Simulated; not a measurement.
# TlSnSe3: a trial structure relaxed, part 2 of 2

Aim: relax TlSnSe3 from this start, cubic perovskite type (Pm-3m, No. 221), and see where it ends.

DFT PBE, scalar-relativistic, plane waves, PAW. The steps go on from the part before.

### Step 4. Relaxing cell and atoms

Contents of input.yaml:

```yaml
crystal:
  lattice:
    - [5.3616760804, 0.0, 0.0]
    - [0.0, 5.3616760804, 0.0]
    - [0.0, 0.0, 5.3616760804]
  atoms:
    - { symbol: Tl, position: [0.0, 0.0, 0.0] }
    - { symbol: Sn, position: [0.5, 0.5, 0.5] }
    - { symbol: Se, position: [0.0, 0.5, 0.5] }
    - { symbol: Se, position: [0.5, 0.0, 0.5] }
    - { symbol: Se, position: [0.5, 0.5, 0.0] }
basis:
  ecutwfc: 420
kpoints:
  mp_grid: { grid: [8, 8, 8] }
hamiltonian:
  xc: pbe
scf:
  occupations: { method: gaussian, width: 0.1 }
output:
  forces: true
  stress: true
  eigenvalues: true
  write_density: true
  write_potential: true
  elf: true
  volumetric_format: npy
relax:
  adjacent_minimum: "off"
  f_tol: 0.01
  max_steps: 80
  cell: { stress_tol: 0.05 }
```

Started as:

```bash
$ dft run input.yaml --threads 1 --pin off --max-ram 2560MiB --backend cpu --events-out ev --progress --plain --runs-dir out
```

What it wrote (excerpt; [...] marks lines left out):

```text
Warning: RAYON_NUM_THREADS=1 ignored (pool sized by the plan → 1); use --threads N
[...]
Pseudopotentials: kind: paw
Pseudopotential: Tl, paw, valence charge 13, recommended cutoff 420 eV (normal), Tl.paw
Pseudopotential: Sn, paw, valence charge 14, recommended cutoff 420 eV (normal), Sn.paw
Pseudopotential: Se, paw, valence charge 16, recommended cutoff 420 eV (normal), Se.paw
Functional definition: PBE
[...]
Crystal: 5 atoms, lattice volume = 154.135 Å³
Basis set: ecut = 420 eV, 2969 PW (Γ), exchange–correlation on 72×72×72 points (8 copies of the dense FFT grid, shifted against one another)
Bands: 45, of which v1, the nominal top of the filled ones, is band 38 counted from 1 (37 counted from 0)
Symmetry: 48 space group operations
Space group: Pm-3m (ITA 221), of the structure as read, at distance tolerance 5.4e-5 Å
k-points: 35 of 512
[...]
  atom   5  Se    -0.00000000     0.00000000    -0.00000000
[...]
--- Stress (GPa, compression-positive) ---
       -0.013917       0.000000      -0.000000
        0.000000      -0.013917       0.000000
       -0.000000       0.000000      -0.013917
  P = ⅓ Tr σ = -0.0139 GPa (-0.139 kbar)
--- Band table (eV; the first three rows and the last of 35) ---
[...]
--- Relaxed structure (2 steps of the walk, 2 accepted, 1 SCFs on fresh bases) ---
  F+E_penalty+E_count = -33875.66978500 eV   max|allowed force component| = 1.029e-29 eV/Å   (the final SCF, on the basis selected at the relaxed cell)
  cell:  # Å, volume = 153.6653 Å³
    - [5.356222375489079, 0.0, 1.6049416203226965e-35]
    - [0.0, 5.356222375489079, 0.0]
    - [1.6049416203226965e-35, 0.0, 5.356222375489079]
  atoms:
    - { symbol: Tl, position: [5.0887086680272495e-36, 7.015682906287573e-39, -5.4722326669043024e-37] }
    - { symbol: Sn, position: [0.5, 0.5, 0.5] }
    - { symbol: Se, position: [-8.980074120048086e-37, 0.5, 0.5] }
    - { symbol: Se, position: [0.5, 1.4732934103203892e-37, 0.5] }
    - { symbol: Se, position: [0.5, 0.5, 2.9465868206407804e-37] }
```

It took 53 s on 1 thread of Arm Neoverse V1, shared host; peak memory 0.52 GiB.

Relaxation path:

```
step  E - E(step 1) (eV/cell)  largest force component (eV/Å)  pressure (GPa)  volume (Å³)
   1                   0.0000                          0.0000           -0.13       154.14
   2                  -0.0003                          0.0000           -0.01       153.67
   3                  -0.0002                          0.0000           -0.01       153.67
```

Step 1 is the start. Step 3 repeats the geometry before it on a plane-wave basis chosen anew for that cell, so its energy need not be comparable with the rows above.

|  | before | after | change |
| --- | --- | --- | --- |
| a (Å) | 5.362 | 5.356 | -0.1 % |
| b (Å) | 5.362 | 5.356 | -0.1 % |
| c (Å) | 5.362 | 5.356 | -0.1 % |
| volume (Å³/atom) | 30.83 | 30.73 | -0.3 % |
| shortest distance (Å) | 2.681 | 2.678 | -0.1 % |
| space group (0.01 Å) | Pm-3m | Pm-3m | same |

Forces and stress were held to the start's 48 operations: a distortion of lower symmetry was not tested.

Density in a lattice plane of the grid's cell (edges 5.36 and 5.36 Å, at 0.500 of the third edge), which holds Sn and Se.

Ten even steps from '0' (-0.01 e/Å³) to '9' (37.75 e/Å³):
```
000000000013531000000000
000000000001110000000000
000000000000000000000000
000000000000000000000000
000000000000000000000000
000000000000000000000000
000000000000000000000000
100000000000100000000000
531000000012221000000013
962000000013331000000026
531000000012221000000013
100000000000100000000000
000000000000000000000000
000000000000000000000000
000000000000000000000000
000000000000000000000000
000000000000000000000000
000000000001110000000000
000000000013531000000000
000000000026962000000000
```
Columns run along the first of these edges and rows up along the second, over one cell in 24 and 20 even steps from the bottom left corner. Atoms in the plane (fractional): Sn at (0.50, 0.50), Se at (1.00, 0.50), Se at (0.50, 0.00).

ELF in the same plane.

Ten even steps from ' ' (0.00) to '@' (0.83):
```
        ::++%%@@@@@@##==--==##@@@@@@%%++::      
        ..--**%%@@@@%%######%%@@@@%%**--..      
......    ..--**%%%%%%%%%%%%%%%%%%**--..    ....
++++--::......--++**####%%####**++--......::--++
%%%%##++--....::--==++++++++++==--::....--++##%%
@@@@@@##++--::::::--------------::::::--++##@@@@
@@@@@@%%##++----::--------------::----++##%%@@@@
%%%%@@@@%%**++------::......::------++**%%@@@@%%
--==##%%%%##++----::..      ..::----++##%%%%##==
..::++%%%%##++----::          ::----++##%%%%++::
--==##%%%%##++----::..      ..::----++##%%%%##==
%%%%@@@@%%**++------::......::------++**%%@@@@%%
@@@@@@%%##++----::--------------::----++##%%@@@@
@@@@@@##++--::::::--------------::::::--++##@@@@
%%%%##++--....::--==++++++++++==--::....--++##%%
++++--::......--++**####%%####**++--......::--++
......    ..--**%%%%%%%%%%%%%%%%%%**--..    ....
        ..--**%%@@@@%%######%%@@@@%%**--..      
        ::++%%@@@@@@##==--==##@@@@@@%%++::      
      ..--**%%@@@@@@**--..--**@@@@@@%%**--..    
```
Columns run along the first of these edges and rows up along the second, over one cell in 24 and 20 even steps from the bottom left corner. Atoms in the plane (fractional): Sn at (0.50, 0.50), Se at (1.00, 0.50), Se at (0.50, 0.00).

Both are smooth fields of the valence electrons: close to the nuclei they are not physical.

Outside the cores ELF peaks at 0.83 beside Se, off the lines to its neighbours, 0.9 Å from Se.

### Step 5. Changed: mp_grid.shift [0.5, 0.5, 0.5]

Changes to input.yaml since step 4:

```diff
@@ -14,3 +14,3 @@
 kpoints:
-  mp_grid: { grid: [8, 8, 8] }
+  mp_grid: { grid: [8, 8, 8], shift: [0.5, 0.5, 0.5] }
 hamiltonian:
@@ -21,8 +21,4 @@
   forces: true
+  eigenvalues: true
   stress: true
-  eigenvalues: true
-  write_density: true
-  write_potential: true
-  elf: true
-  volumetric_format: npy
 relax:
```

Started as:

```bash
$ dft run input.yaml --threads 1 --pin off --max-ram 2560MiB --backend cpu --events-out ev --progress --plain --runs-dir out
```

What it wrote (excerpt; [...] marks lines left out):

```text
Warning: RAYON_NUM_THREADS=1 ignored (pool sized by the plan → 1); use --threads N
[...]
[... 5 set-up lines as earlier in the session ...]
[...]
Crystal: 5 atoms, lattice volume = 154.135 Å³
Basis set: ecut = 420 eV, 2969 PW (Γ), exchange–correlation on 72×72×72 points (8 copies of the dense FFT grid, shifted against one another)
Bands: 45, of which v1, the nominal top of the filled ones, is band 38 counted from 1 (37 counted from 0)
[... 2 set-up lines as earlier in the session ...]
k-points: 20 of 512
[...]
  atom   3  Se     0.00000000     0.00000000    -0.00000000
  atom   4  Se    -0.00000000    -0.00000000     0.00000000
  atom   5  Se     0.00000000     0.00000000    -0.00000000
[...]
--- Stress (GPa, compression-positive) ---
        0.009359       0.000000       0.000000
        0.000000       0.009359       0.000000
        0.000000       0.000000       0.009359
  P = ⅓ Tr σ = 0.0094 GPa (0.094 kbar)
--- Band table (eV; the first three rows and the last of 20) ---
[...]
--- Relaxed structure (1 steps of the walk, 1 accepted, 1 SCFs on fresh bases) ---
  F+E_penalty+E_count = -33875.67382403 eV   max|allowed force component| = 1.735e-30 eV/Å   (the final SCF, on the basis selected at the relaxed cell)
  cell:  # Å, volume = 154.1352 Å³
    - [5.3616760804, 0.0, 0.0]
    - [0.0, 5.3616760804, 0.0]
    - [0.0, 0.0, 5.3616760804]
  atoms:
    - { symbol: Tl, position: [0.0, 0.0, 0.0] }
    - { symbol: Sn, position: [0.5, 0.5, 0.5] }
    - { symbol: Se, position: [0.0, 0.5, 0.5] }
    - { symbol: Se, position: [0.5, 0.0, 0.5] }
    - { symbol: Se, position: [0.5, 0.5, 0.0] }
```

Wall time 23 s (1 thread of Arm Neoverse V1, shared host); peak memory 0.46 GiB.

| run | ending | energy change | pressure (GPa) | gap (eV) | force (eV/Å) | cycles | time |
| --- | --- | --- | --- | --- | --- | --- | --- |
| step 4 | converged | 0 | 0.0 | 0.00 | 0.00 | - | 53 s |
| variant | converged | -0.8 meV/atom | 0.0 | 0.00 | 0.00 | - | 23 s |

Changing the k-point mesh moves the energy by -0.8 meV/atom, and the final volume goes from 153.67 to 154.14 Å³. Sampling errors of the energy have no fixed sign.

### Step 6. Results

This closing draws on all 2 parts. Changes of volume or cell count from the first structure of part 1.

Formation energies count from the elements, computed with the same settings in runs not shown here.

| quantity | value |
| --- | --- |
| cell | a = 5.356 Å, b = 5.356 Å, c = 5.356 Å, α = 90.00°, β = 90.00°, γ = 90.00° |
| space group | Pm-3m (No. 221) |
| volume | 30.73 Å³/atom |
| gap on the mesh | none (metal) |
| formation energy from the elements | -0.012 eV/atom |

**Reading.** The space group stayed Pm-3m, and from the first guess the volume went from 25.25 to 30.73 Å³/atom. With -0.01 eV/atom it lies under the elements, which doesn't yet make it stable against other compounds of them. Spin-orbit coupling is left out for Tl. Spin polarisation is off in the runs that give these values; a magnetic solution could lie lower.
